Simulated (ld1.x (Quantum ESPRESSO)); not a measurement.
# Pseudopotential generation for At: PAW, PBEsol, part 2 of 2

Task: generate the file, and judge it by its errors in other configurations, its logarithmic derivatives, its ghosts and its cutoff.

ld1.x (Quantum ESPRESSO) 7.5; PBEsol, scalar-relativistic. The steps go on from the part before.

## (3) Transferability test

Contents of At.test.in:

```
 &input
   title='At', zed=85., rel=1, dft='PBESOL', iswitch=2,
   config='[Xe] 4f14 5d10 6s2 6p5'
 /
 &test
   file_pseudo='At.UPF', nconf=8,
   configts(1)='5s2 5p6 5d10 6s2 6p5',
   configts(2)='5s2 5p6 5d10 6s2 6p4',
   configts(3)='5s2 5p6 5d10 6s2 6p3',
   configts(4)='5s2 5p6 5d10 6s2 6p2',
   configts(5)='5s2 5p6 5d10 6s2 6p4.5',
   configts(6)='5s1 5p6 5d10 6s2 6p5',
   configts(7)='5s2 5p6 5d10 6s1 6p6',
   configts(8)='5s2 5p6 5d9 6s2 6p6'
 /
```

Launch:

```console
$ ld1.x < At.test.in > At.test.out
```

At.test.out, the pseudopotential blocks, each with the warnings that came before it:

```text
     ---------------------- Testing the pseudopotential ----------------------

     At
     scalar relativistic calculation

     atomic number is 85.00   valence charge is 25.00
     dft =SLA  PW   PSX  PSC   lsd =0 sic =0 latt =0  beta=0.20 tr2=1.0E-14
     mesh =1285 r(mesh) = 100.21809 xmin = -7.00 dx = 0.01250

     n l     nl             e AE (Ry)        e PS (Ry)    De AE-PS (Ry)
     1 0     5S   1( 2.00)      -13.70915      -13.70811       -0.00104
     2 1     5P   1( 6.00)       -8.58303       -8.58237       -0.00066
     3 2     5D   1(10.00)       -2.91043       -2.91002       -0.00041
     2 0     6S   1( 2.00)       -1.42844       -1.42814       -0.00031
     3 1     6P   1( 5.00)       -0.49190       -0.49186       -0.00004

     eps = 8.8E-15  iter =149

     Etot =  -45723.986014 Ry,  -22861.993007 Ha, -622106.522073 eV
     Etotps = -1284.642843 Ry,    -642.321422 Ha,  -17478.456297 eV

     Ekin =     825.106154 Ry,     412.553077 Ha,   11226.141125 eV
     Encl =   -1725.721474 Ry,    -862.860737 Ha,  -23479.636798 eV
     Ehrt =     426.424458 Ry,     213.212229 Ha,    5801.800309 eV
     Ecxc =    -810.451980 Ry,    -405.225990 Ha,  -11026.760934 eV

     ---------------------- End of pseudopotential test ----------------------

     ---------------------- Testing the pseudopotential ----------------------

     At
     scalar relativistic calculation

     atomic number is 85.00   valence charge is 25.00
     dft =SLA  PW   PSX  PSC   lsd =0 sic =0 latt =0  beta=0.20 tr2=1.0E-14
     mesh =1285 r(mesh) = 100.21809 xmin = -7.00 dx = 0.01250

     n l     nl             e AE (Ry)        e PS (Ry)    De AE-PS (Ry)
     1 0     5S   1( 2.00)      -14.37204      -14.37037       -0.00167
     2 1     5P   1( 6.00)       -9.24536       -9.24470       -0.00067
     3 2     5D   1(10.00)       -3.56986       -3.56866       -0.00120
     2 0     6S   1( 2.00)       -2.05400       -2.05278       -0.00122
     3 1     6P   1( 4.00)       -1.06659       -1.06657       -0.00002

     eps = 8.3E-15  iter = 42

     Etot =  -45723.212856 Ry,  -22861.606428 Ha, -622096.002716 eV
     Etotps = -1283.869339 Ry,    -641.934670 Ha,  -17467.932237 eV
     dEtot_ae =       0.773159 Ry
     dEtot_ps =       0.773504 Ry,   Delta E=      -0.000346 Ry

     Ekin =     823.804639 Ry,     411.902319 Ha,   11208.433107 eV
     Encl =   -1708.334787 Ry,    -854.167394 Ha,  -23243.078865 eV
     Ehrt =     410.536580 Ry,     205.268290 Ha,    5585.634720 eV
     Ecxc =    -809.875770 Ry,    -404.937885 Ha,  -11018.921199 eV

     ---------------------- End of pseudopotential test ----------------------

     ---------------------- Testing the pseudopotential ----------------------

     At
     scalar relativistic calculation

     atomic number is 85.00   valence charge is 25.00
     dft =SLA  PW   PSX  PSC   lsd =0 sic =0 latt =0  beta=0.20 tr2=1.0E-14
     mesh =1285 r(mesh) = 100.21809 xmin = -7.00 dx = 0.01250

     n l     nl             e AE (Ry)        e PS (Ry)    De AE-PS (Ry)
     1 0     5S   1( 2.00)      -15.11957      -15.11763       -0.00194
     2 1     5P   1( 6.00)       -9.99164       -9.99156       -0.00008
     3 2     5D   1(10.00)       -4.31064       -4.30857       -0.00207
     2 0     6S   1( 2.00)       -2.74430       -2.74178       -0.00252
     3 1     6P   1( 3.00)       -1.70040       -1.70062        0.00023

     eps = 8.2E-15  iter =143

     Etot =  -45721.834306 Ry,  -22860.917153 Ha, -622077.246594 eV
     Etotps = -1282.490020 Ry,    -641.245010 Ha,  -17449.165648 eV
     dEtot_ae =       2.151708 Ry
     dEtot_ps =       2.152823 Ry,   Delta E=      -0.001115 Ry

     Ekin =     821.409026 Ry,     410.704513 Ha,   11175.839135 eV
     Encl =   -1688.066823 Ry,    -844.033412 Ha,  -22967.319170 eV
     Ehrt =     393.372017 Ry,     196.686009 Ha,    5352.098951 eV
     Ecxc =    -809.204240 Ry,    -404.602120 Ha,  -11009.784564 eV

     ---------------------- End of pseudopotential test ----------------------

     ---------------------- Testing the pseudopotential ----------------------

     At
     scalar relativistic calculation

     atomic number is 85.00   valence charge is 25.00
     dft =SLA  PW   PSX  PSC   lsd =0 sic =0 latt =0  beta=0.20 tr2=1.0E-14
     mesh =1285 r(mesh) = 100.21809 xmin = -7.00 dx = 0.01250

     n l     nl             e AE (Ry)        e PS (Ry)    De AE-PS (Ry)
     1 0     5S   1( 2.00)      -15.93628      -15.93501       -0.00127
     2 1     5P   1( 6.00)      -10.80630      -10.80796        0.00166
     3 2     5D   1(10.00)       -5.11692       -5.11429       -0.00262
     2 0     6S   1( 2.00)       -3.48403       -3.47994       -0.00409
     3 1     6P   1( 2.00)       -2.37958       -2.38059        0.00101

     eps = 9.8E-15  iter = 52

     Etot =  -45719.798698 Ry,  -22859.899349 Ha, -622049.550731 eV
     Etotps = -1280.452800 Ry,    -640.226400 Ha,  -17421.447861 eV
     dEtot_ae =       4.187316 Ry
     dEtot_ps =       4.190043 Ry,   Delta E=      -0.002726 Ry

     Ekin =     817.768053 Ry,     408.884027 Ha,   11126.301176 eV
     Encl =   -1665.157547 Ry,    -832.578773 Ha,  -22655.622586 eV
     Ehrt =     375.396150 Ry,     187.698075 Ha,    5107.524820 eV
     Ecxc =    -808.459457 Ry,    -404.229728 Ha,  -10999.651272 eV

     ---------------------- End of pseudopotential test ----------------------

     ---------------------- Testing the pseudopotential ----------------------

     At
     scalar relativistic calculation

     atomic number is 85.00   valence charge is 25.00
     dft =SLA  PW   PSX  PSC   lsd =0 sic =0 latt =0  beta=0.20 tr2=1.0E-14
     mesh =1285 r(mesh) = 100.21809 xmin = -7.00 dx = 0.01250

     n l     nl             e AE (Ry)        e PS (Ry)    De AE-PS (Ry)
     1 0     5S   1( 2.00)      -14.02866      -14.02729       -0.00137
     2 1     5P   1( 6.00)       -8.90233       -8.90163       -0.00071
     3 2     5D   1(10.00)       -3.22859       -3.22781       -0.00078
     2 0     6S   1( 2.00)       -1.73180       -1.73109       -0.00071
     3 1     6P   1( 4.50)       -0.77069       -0.77065       -0.00005

     eps = 9.9E-15  iter = 39

     Etot =  -45723.671297 Ry,  -22861.835649 Ha, -622102.240130 eV
     Etotps = -1284.327990 Ry,    -642.163995 Ha,  -17474.172500 eV
     dEtot_ae =       0.314717 Ry
     dEtot_ps =       0.314853 Ry,   Delta E=      -0.000136 Ry

     Ekin =     824.582763 Ry,     412.291381 Ha,   11219.020028 eV
     Encl =   -1717.413376 Ry,    -858.706688 Ha,  -23366.599366 eV
     Ehrt =     418.680220 Ry,     209.340110 Ha,    5696.434589 eV
     Ecxc =    -810.177596 Ry,    -405.088798 Ha,  -11023.027752 eV

     ---------------------- End of pseudopotential test ----------------------

     Warning: n=1, l=0 expected 0 nodes, found 1
     Warning: n=2, l=1 expected 0 nodes, found 1
     ---------------------- Testing the pseudopotential ----------------------

     At
     scalar relativistic calculation

     atomic number is 85.00   valence charge is 25.00
     dft =SLA  PW   PSX  PSC   lsd =0 sic =0 latt =0  beta=0.20 tr2=1.0E-14
     mesh =1285 r(mesh) = 100.21809 xmin = -7.00 dx = 0.01250

     n l     nl             e AE (Ry)        e PS (Ry)    De AE-PS (Ry)
     1 0     5S   1( 1.00)      -15.02433      -15.04445        0.02012  !
     2 1     5P   1( 6.00)       -9.83049       -9.83961        0.00912  !
     3 2     5D   1(10.00)       -4.03170       -4.03298        0.00128
     2 0     6S   1( 2.00)       -2.22886       -2.22835       -0.00051
     3 1     6P   1( 5.00)       -1.16623       -1.16543       -0.00080

     eps = 4.7E-15  iter = 47

     Etot =  -45709.642457 Ry,  -22854.821229 Ha, -621911.368038 eV
     Etotps = -1270.277469 Ry,    -635.138734 Ha,  -17283.005420 eV
     dEtot_ae =      14.343557 Ry
     dEtot_ps =      14.365375 Ry,   Delta E=      -0.021818 Ry

     Ekin =     795.718044 Ry,     397.859022 Ha,   10826.295515 eV
     Encl =   -1657.989146 Ry,    -828.994573 Ha,  -22558.091516 eV
     Ehrt =     400.345678 Ry,     200.172839 Ha,    5446.980442 eV
     Ecxc =    -808.352045 Ry,    -404.176023 Ha,  -10998.189861 eV

     ---------------------- End of pseudopotential test ----------------------

     ---------------------- Testing the pseudopotential ----------------------

     At
     scalar relativistic calculation

     atomic number is 85.00   valence charge is 25.00
     dft =SLA  PW   PSX  PSC   lsd =0 sic =0 latt =0  beta=0.20 tr2=1.0E-14
     mesh =1285 r(mesh) = 100.21809 xmin = -7.00 dx = 0.01250

     n l     nl             e AE (Ry)        e PS (Ry)    De AE-PS (Ry)
     1 0     5S   1( 2.00)      -13.83318      -13.83378        0.00060
     2 1     5P   1( 6.00)       -8.70527       -8.70107       -0.00419
     3 2     5D   1(10.00)       -3.02396       -3.02577        0.00181
     2 0     6S   1( 1.00)       -1.49801       -1.50375        0.00574  !
     3 1     6P   1( 6.00)       -0.53752       -0.53707       -0.00046

     eps = 2.8E-15  iter = 27

     Etot =  -45723.037546 Ry,  -22861.518773 Ha, -622093.617496 eV
     Etotps = -1283.691194 Ry,    -641.845597 Ha,  -17465.508449 eV
     dEtot_ae =       0.948469 Ry
     dEtot_ps =       0.951649 Ry,   Delta E=      -0.003180 Ry

     Ekin =     826.796332 Ry,     413.398166 Ha,   11249.137164 eV
     Encl =   -1723.979801 Ry,    -861.989901 Ha,  -23455.940129 eV
     Ehrt =     423.893272 Ry,     211.946636 Ha,    5767.361770 eV
     Ecxc =    -810.400996 Ry,    -405.200498 Ha,  -11026.067254 eV

     ---------------------- End of pseudopotential test ----------------------

     ---------------------- Testing the pseudopotential ----------------------

     At
     scalar relativistic calculation

     atomic number is 85.00   valence charge is 25.00
     dft =SLA  PW   PSX  PSC   lsd =0 sic =0 latt =0  beta=0.20 tr2=1.0E-14
     mesh =1285 r(mesh) = 100.21809 xmin = -7.00 dx = 0.01250

     n l     nl             e AE (Ry)        e PS (Ry)    De AE-PS (Ry)
     1 0     5S   1( 2.00)      -14.14532      -14.14645        0.00114
     2 1     5P   1( 6.00)       -8.98929       -8.98933        0.00005
     3 2     5D   1( 9.00)       -3.24844       -3.25239        0.00395
     2 0     6S   1( 2.00)       -1.56703       -1.56804        0.00101
     3 1     6P   1( 6.00)       -0.56314       -0.56232       -0.00082

     eps = 8.8E-15  iter = 72

     Etot =  -45721.435196 Ry,  -22860.717598 Ha, -622071.816418 eV
     Etotps = -1282.088500 Ry,    -641.044250 Ha,  -17443.702691 eV
     dEtot_ae =       2.550819 Ry
     dEtot_ps =       2.554343 Ry,   Delta E=      -0.003524 Ry

     Ekin =     823.101058 Ry,     411.550529 Ha,   11198.860398 eV
     Encl =   -1714.409283 Ry,    -857.204642 Ha,  -23325.726595 eV
     Ehrt =     418.987185 Ry,     209.493592 Ha,    5700.611061 eV
     Ecxc =    -809.767459 Ry,    -404.883730 Ha,  -11017.447555 eV

     ---------------------- End of pseudopotential test ----------------------
```

Excitation and ionisation energies from 5s2 5p6 5d10 6s2 6p5, with the error of the potential. A star marks tests that logged a warning.

| valence configuration | charge | ΔE all-electron (eV) | error AE − PS (meV) |
| --- | --- | --- | --- |
| 5s2 5p6 5d10 6s2 6p4 | +1 | 10.519 | -4.7 |
| 5s2 5p6 5d10 6s2 6p3 | +2 | 29.275 | -15 |
| 5s2 5p6 5d10 6s2 6p2 | +3 | 56.971 | -37 |
| 5s2 5p6 5d10 6s2 6p4.5 | +0.5 | 4.282 | -1.9 |
| 5s1 5p6 5d10 6s2 6p5 * | +1 | 195.154 | -297 |
| 5s2 5p6 5d10 6s1 6p6 | 0 | 12.905 | -43 |
| 5s2 5p6 5d9 6s2 6p6 | 0 | 34.706 | -48 |

## (4) Does it scatter like the atom?

Taken from the files of the generation run. The phase is arctan(r·u′/u) with u = r·R, unwrapped, with energies in Ry. A pole is an energy at which the radial function vanishes at the test radius. The pseudo phase is shifted by a multiple of π to meet the all-electron one at the reference energy. Levels narrower than the energy grid can be missing from the poles. The last column is the largest difference on the grid between −1 and +1 Ry.

| channel | radius (bohr) | reference (Ry) | poles AE | poles PS | window around the reference with phases within 0.05 rad (Ry) | largest difference near zero (rad) |
| --- | --- | --- | --- | --- | --- | --- |
| s | 1.99 | -1.43 | -13.68, 2.10 | -13.68, 2.10 | above -13.7 | 0.000 |
| p | 1.99 | -0.49 | -8.50 | -8.50, 4.33 | below 4.8 | 0.008 |
| d | 1.99 | -2.91 | -2.47 | -4.02, -2.47 | -4.0 to 2.1 | 0.007 |

Phases (rad) along the scan:

```
E (Ry)    p AE    p PS    d AE    d PS
-16.00   1.435   1.435   1.441   4.583
-15.04   1.430   1.430   1.437   4.578
-14.08   1.424   1.424   1.432   4.573
-13.12   1.417   1.417   1.426   4.568
-12.16   1.409   1.409   1.420   4.561
-11.20   1.398   1.398   1.413   4.554
-10.24   1.382   1.382   1.404   4.546
 -9.28   1.343   1.342   1.394   4.535
 -8.32  -1.673  -1.673   1.382   4.523
 -7.36  -1.754  -1.754   1.366   4.506
 -6.40  -1.783  -1.784   1.343   4.484
 -5.44  -1.812  -1.812   1.308   4.448
 -4.48  -1.848  -1.849   1.234   4.373
 -3.52  -1.901  -1.902   0.835   0.837
 -2.56  -1.987  -1.988  -1.537  -1.537
 -1.60  -2.156  -2.157  -1.726  -1.726
 -0.64  -2.600  -2.600  -1.812  -1.811
  0.32  -3.642  -3.646  -1.900  -1.896
  1.28  -4.270  -4.280  -2.038  -2.023
  2.24  -4.494  -4.508  -2.337  -2.278
  3.20  -4.601  -4.622  -3.152  -2.921
  4.16  -4.666  -4.700  -4.044  -3.845
```

## (5) Plane-wave convergence, by spherical Bessel functions

A separate test, outside the generator: the pseudo-atom's Hamiltonian at the reference potential is diagonalised in spherical Bessel functions j_l(qr) that vanish at 20 bohr, with q² up to the cutoff.

All-electron valence levels (Ry): 5s -13.7091, 6s -1.4284, 5p -8.5830, 6p -0.4919, 5d -2.9104. The lowest levels of each channel (Ry) by cutoff; the last column sums, over occupied levels, occupation times the distance from the level at 400 Ry. A positive value at high cutoff is not a bound level.

```csv
cutoff (Ry),s #1,s #2,s #3,p #1,p #2,d #1,d #2,f #1,Σ f·Δε (mRy)
8,-12.0044,-0.7988,-0.0080,-2.5462,-0.1049,-1.5985,0.0646,0.1143,55945.3
18,-13.5548,-1.2519,-0.0345,-8.2118,-0.4839,-2.7269,0.0619,0.1142,4765.5
35,-13.7077,-1.4230,-0.0455,-8.5816,-0.4917,-2.9098,0.0599,0.1142,30.6
50,-13.7085,-1.4317,-0.0461,-8.5827,-0.4919,-2.9102,-2.0365,0.1142,12.1
55,-13.7087,-3.8435,-1.4270,-8.5829,-0.4919,-2.9105,-2.6792,0.1142,5.5
80,-19.9289,-13.7088,-1.4281,-8.5830,-0.4919,-3.8455,-2.9104,0.1142,2.4
100,-26.5786,-13.7091,-1.4284,-8.5830,-0.4920,-3.9622,-2.9104,0.1142,0.7
120,-28.2821,-13.7091,-1.4285,-8.5830,-0.4920,-3.9848,-2.9104,0.1142,0.4
400,-28.6156,-13.7091,-1.4285,-8.5830,-0.4920,-4.0096,-2.9104,0.1142,0.0
```

The sum stays within 10 mRy from 55 Ry and within 1 mRy from 100 Ry. The sum leaves out empty levels, which can need more. Ghost test: ghost states, bound below the all-electron valence or empty levels of the same l: s at -389.3 eV, d at -54.6 eV.

## (6) Summary of results

What follows sums up all 2 parts.

```
                                                quantity                                                            value
               cutoffs for 10 and 1 mRy, occupied levels                                                 55 Ry and 100 Ry
                                            bound ghosts                                  s at -389.33 eV, d at -54.55 eV
                       largest miss of a reference level                                                      14 meV (5s)
                            largest test error (AE − PS)  -297 meV, for 5s1 5p6 5d10 6s2 6p5 (this test logged a warning)
largest phase difference near zero energy, channels read                                                        0.008 rad
         lowest eigenvalue of the overlap (Bessel basis)                                                        0.056 (s)
```

**Reading.** A bound ghost (s, d) makes it unfit for use: electrons can fall into a state that the atom doesn't have. By total energies transferability is fair for so large an energy: the largest error is 297 meV on 195.2 eV, for 5s1 5p6 5d10 6s2 6p5. That test lies far up in energy; among those under 40 eV, nearer to bonding, the largest error is 48 meV. By its cutoff, 55 Ry for the looser tolerance, it is of middling hardness. The slowest occupied level is 6s: taken alone it needs 60 Ry to come within 1 mRy, against 45 Ry for 5p. Near zero energy the phases of the channels with partial waves agree within 0.008 rad. The pseudo curves have a pole with no partner nearby in the atom's: d at -4.02 Ry. These are tests on the free atom; a crystal test is still owed.

The run behind this took 3.6 s of wall time on one thread of Arm Neoverse V2. The machine was shared, so the time is rough.
